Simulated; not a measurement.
# NaLaMnMoO6 under changes of volume

One of the cells (11.558 Å³/atom); the others are scaled copies at fixed shape and fractional positions:

```
CELL_PARAMETERS angstrom
4.72242 -2.73688 0.00204
4.72242 2.73688 0.00204
-3.17796 0.00000 4.47000
ATOMIC_POSITIONS crystal
Na 0.25021 0.25021 0.74459
La 0.75117 0.75117 0.25707
Mn 0.49918 0.49918 0.49917
Mo 0.00110 0.00110 0.00114
O 0.28503 0.78106 0.28520
O 0.78106 0.28503 0.28520
O 0.25187 0.25187 0.18775
O 0.74777 0.74777 0.81124
O 0.21883 0.71407 0.71525
O 0.71407 0.21883 0.71525
```

The cell was built by a generator and needn't be a form met in nature.

| Property | Result |
| --- | --- |
| Program | unnamed code |
| Functional | PBE |
| Potentials or basis | built-in PAW |
| Cutoff | 420 eV (not typed: the program's choice for these potentials) |
| k mesh | 6 × 6 × 6 |
| Occupations | fermi-dirac, width 0.05 eV |
| Spin | collinear spin, ferromagnetic start |
| Starting moments | [0.0, 0.0, 4.0, 1.0, 0.0, 0.0, 0.0, 0.0, 0.0, 0.0] μB |

| volume (Å³/atom) | energy over the lowest point (meV/atom) | pressure (GPa) | moment (μB per cell) | largest force (eV/Å) |
| --- | --- | --- | --- | --- |
| 10.865 | ? | ? | ? | ? |
| 11.096 | 10.52 | 7.7 | 1.52 | 0.319 |
| 11.327 | 2.61 | 3.7 | 1.69 | 0.158 |
| 11.558 | 0.00 | 0.3 | 1.95 | 0.110 |
| 11.789 | 1.83 | -2.8 | 2.13 | 0.257 |
| 12.021 | 8.09 | -5.8 | 2.24 | 0.412 |
| 12.252 | 18.49 | -8.3 | 2.38 | 0.575 |

**Question.** What does the run at 10.865 Å³/atom give?

**Answer.** Energy over the lowest point 24.89 meV/atom; pressure 12.4 GPa; moment 1.41 μB per cell; largest force 0.466 eV/Å.

Worked out: A Birch-Murnaghan fit of order 3 (a polynomial in V^(-2/3)) to the other rows has its minimum at 11.58 Å³/atom with B0 = V·E''(V) = 162 GPa (rough, since the energies scatter) at fixed shape and positions, which overstates the stiffness. It gives 23.72 meV/atom at 10.865 Å³/atom, against the run's 24.89, and -dE/dV = 11.1 GPa, against 12.4. A parabola through the other rows of the moment, of slope 1.16 μB per Å³/atom there, extrapolates to 1.25 μB, against the run's 1.41.

Energies are extrapolated to zero smearing.

Caveats: a cell with one magnetic atom can't hold antiferromagnetic order, which such compounds often take; the starting moments weren't kept.

Cost: 7 timed runs behind this (PBE single point; inputs of 10 atoms) needed 19 to 25 s of wall time each (median 21 s), on 8 threads of AMD EPYC 7B13 (Zen 3). Launch command: `dft run input.yaml --threads 8 --pin off --max-ram 20480MiB --backend cpu --events-out ev --progress --plain --runs-dir out`. The hosts were shared, and the program was a development build.
